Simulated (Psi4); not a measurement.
# GaSiH4F (SMILES [F][GaH][SiH3]) at r2SCAN/cc-pV(Q+d)Z (density fitting with def2-universal-jkfit, sweep point 6)

What is the vertical singlet–triplet gap of GaSiH4F at r2SCAN/cc-pV(Q+d)Z (density fitting with def2-universal-jkfit, sweep point 6)? Input form: a Python script.

Program for the calculation: Psi4 1.11.

### 1 The molecule

GaSiH4F has 7 atoms, charge 0, and is taken as a singlet. As SMILES, `[F][GaH][SiH3]`. The shape is that of a PBE0-D4/def2-TZVP optimisation.

Bond lengths: F1–Ga2 1.766 Å, Ga2–Si3 2.406 Å, Ga2–H4 1.565 Å, Si3–H5 1.487 Å, Si3–H6 1.487 Å, Si3–H7 1.487 Å. Angles: F1–Ga2–Si3 112.7°, F1–Ga2–H4 112.3°, Si3–Ga2–H4 135.0°, Ga2–Si3–H5 109.4°, Ga2–Si3–H6 111.2°, Ga2–Si3–H7 109.6°, H5–Si3–H6 108.8°, H5–Si3–H7 108.9°, H6–Si3–H7 108.9°.

### 2 A single-point energy at r2SCAN/cc-pV(Q+d)Z (density fitting with def2-universal-jkfit, sweep point 6)

Contents of job.py:

```python
import psi4

psi4.set_memory(1600000000)
psi4.set_num_threads(1)
psi4.core.set_output_file('output.dat', False)

molecule = psi4.geometry("""
0 1
F      0.231600    -2.152100     1.342200
Ga     0.019100    -0.400000     1.279300
Si    -0.029700     0.450800    -0.970800
H     -0.096900     0.235400     2.704700
H     -1.196100    -0.125700    -1.691600
H     -0.144400     1.933400    -0.983000
H      1.216400     0.058100    -1.680800
symmetry c1
""")

psi4.set_options({
    'basis': 'cc-pV(Q+d)Z',
    'reference': 'rks',
    'puream': True,
    'scf_type': 'df',
    'dft_radial_points': 99,
    'dft_spherical_points': 590,
    'df_basis_scf': 'def2-universal-jkfit',
})

result = psi4.energy('r2scan')
print(f'r2scan energy: {result:.10f} Eh')
```

The run is started by

```sh
$ python job.py
```

output.dat:

```text
[...]
  Running in c1 symmetry.
[...]
  Nuclear repulsion =  246.997178545031261
[...]
  Multiplicity = 1
[...]
  Nalpha       = 29
  Nbeta        = 29
[...]
    Number of basis functions: 307
[...]
   @DF-RKS iter   1: -2314.78891984208940   -1.62307e+00   9.11714e-03 DIIS/ADIIS
[...]
   @DF-RKS iter  11: -2316.65211565108075   -8.00837e-08   2.75824e-07 DIIS
[...]
    Orbital Energies [Eh]
    ---------------------
    Doubly Occupied:
       1A   -372.007975     2A    -65.850046     3A    -45.755844
       4A    -40.480068     5A    -40.475595     6A    -40.475280
       7A    -24.427389     8A     -5.459714     9A     -5.215344
      10A     -3.731394    11A     -3.719652    12A     -3.717822
      13A     -3.557487    14A     -3.556964    15A     -3.556943
      16A     -1.079403    17A     -0.775606    18A     -0.772592
      19A     -0.770922    20A     -0.765593    21A     -0.762775
      22A     -0.519811    23A     -0.427060    24A     -0.350118
      25A     -0.342685    26A     -0.335021    27A     -0.334696
      28A     -0.329848    29A     -0.262527
[...]
  @DF-RKS Final Energy: -2316.65211565108075
   => Energetics <=
    Nuclear Repulsion Energy =            246.9971785450312609
    One-Electron Energy =               -3720.2358927995837803
    Two-Electron Energy =                1264.4633833495577164
    DFT Exchange-Correlation Energy =    -107.8767847460856757
    Empirical Dispersion Energy =           0.0000000000000000
    VV10 Nonlocal Energy =                  0.0000000000000000
    Total Energy =                      -2316.6521156510807486
[...]
 Multipole Moments:
 ------------------------------------------------------------------------------------
     Multipole            Electronic (a.u.)      Nuclear  (a.u.)        Total (a.u.)
 ------------------------------------------------------------------------------------
 L = 1.  Multiply by 2.5417464519 to convert [e a0] to [Debye]
 Dipole X            :          0.3081100           -0.4068427           -0.0987327
 Dipole Y            :         -4.1017525            4.9629024            0.8611500
 Dipole Z            :          8.3904345           -8.5775386           -0.1871041
 Magnitude           :                                                    0.8867555
[...]
```

The script printed:

```text
r2scan energy: -2316.6521156511 Eh
```

Run time: 84 s. Hardware: 1 thread of INTEL XEON PLATINUM 8581C at 2.30GHz (Emerald Rapids), shared host; peak memory 1.7 GiB.

### 3 The triplet, same level

Contents of fgah4si.py:

```python
import psi4

psi4.set_memory(1600000000)
psi4.set_num_threads(1)
psi4.core.set_output_file('run.log', False)

mol = psi4.geometry("""
0 3
F      0.231600    -2.152100     1.342200
Ga     0.019100    -0.400000     1.279300
Si    -0.029700     0.450800    -0.970800
H     -0.096900     0.235400     2.704700
H     -1.196100    -0.125700    -1.691600
H     -0.144400     1.933400    -0.983000
H      1.216400     0.058100    -1.680800
symmetry c1
""")

psi4.set_options({
    'basis': 'cc-pV(Q+d)Z',
    'reference': 'uks',
    'puream': True,
    'scf_type': 'df',
    'dft_radial_points': 99,
    'dft_spherical_points': 590,
    'maxiter': 100,
    'df_basis_scf': 'def2-universal-jkfit',
})

result, w = psi4.energy("R2SCAN", return_wfn=True)
print(f'R2SCAN energy: {result:.10f} Eh')
```

The run is started by

```sh
$ python fgah4si.py
```

run.log:

```text
[...]
  Running in c1 symmetry.
[...]
  Nuclear repulsion =  246.997178545031261
[...]
  Multiplicity = 3
[...]
  Nalpha       = 30
  Nbeta        = 28
[...]
    Number of basis functions: 307
[...]
   @DF-UKS iter   1: -2314.44743967364275   -1.28159e+00   9.35709e-03 ADIIS/DIIS
[...]
   @DF-UKS iter  15: -2316.51086811794175   -1.33148e-07   4.90730e-07 DIIS
[...]
   @S^2 Observed:                2.007109433E+00
[...]
    Orbital Energies [Eh]
    ---------------------
    Alpha Occupied:
       1A   -372.008315     2A    -65.904485     3A    -45.755717
       4A    -40.478231     5A    -40.477634     6A    -40.475854
       7A    -24.443745     8A     -5.459560     9A     -5.265518
      10A     -3.725057    11A     -3.723099    12A     -3.720263
      13A     -3.612521    14A     -3.605998    15A     -3.605369
      16A     -1.093801    17A     -0.776225    18A     -0.773060
      19A     -0.771544    20A     -0.767101    21A     -0.765177
      22A     -0.559084    23A     -0.449240    24A     -0.375692
      25A     -0.366056    26A     -0.361577    27A     -0.353238
      28A     -0.348034    29A     -0.311894    30A     -0.132501
    Alpha Virtual:
[...]
  @DF-UKS Final Energy: -2316.51086811794175
   => Energetics <=
    Nuclear Repulsion Energy =            246.9971785450312609
    One-Electron Energy =               -3719.3201803847141491
    Two-Electron Energy =                1263.6280426541059114
    DFT Exchange-Correlation Energy =    -107.8159089323644224
    Empirical Dispersion Energy =           0.0000000000000000
    VV10 Nonlocal Energy =                  0.0000000000000000
    Total Energy =                      -2316.5108681179417545
  UHF NO Occupations:
  HONO-2 :   28  A 1.9983353
  HONO-1 :   29  A 1.0000000
[...]
 Multipole Moments:
 ------------------------------------------------------------------------------------
     Multipole            Electronic (a.u.)      Nuclear  (a.u.)        Total (a.u.)
 ------------------------------------------------------------------------------------
 L = 1.  Multiply by 2.5417464519 to convert [e a0] to [Debye]
 Dipole X            :          0.2999492           -0.4068427           -0.1068935
 Dipole Y            :         -4.0011749            4.9629024            0.9617276
 Dipole Z            :          7.8835088           -8.5775386           -0.6940298
 Magnitude           :                                                    1.1908079
[...]
```

On the terminal:

```text
R2SCAN energy: -2316.5108681179 Eh
```

It took 3.1 min on 1 thread of INTEL XEON PLATINUM 8581C at 2.30GHz (Emerald Rapids), shared host; peak memory 1.7 GiB.

### 4 What came out

Level: r2SCAN/cc-pV(Q+d)Z (density fitting with def2-universal-jkfit, sweep point 6).

| quantity | value |
| --- | --- |
| singlet: total energy | -2316.65212 Eh |
| singlet: dipole moment | 2.25 D |
| singlet: HOMO energy | -7.14 eV |
| singlet: LUMO energy | -2.55 eV |
| singlet: HOMO–LUMO gap | 4.60 eV |
| triplet: total energy | -2316.51087 Eh |
| triplet: dipole moment | 3.03 D |
| triplet: HOMO energy (highest over α and β) | -3.61 eV |
| triplet: ⟨S²⟩ | 2.007 |
| vertical energy of the triplet above the singlet | 3.844 eV |

At this shape the triplet lies 3.84 eV (371 kJ/mol) above the singlet.
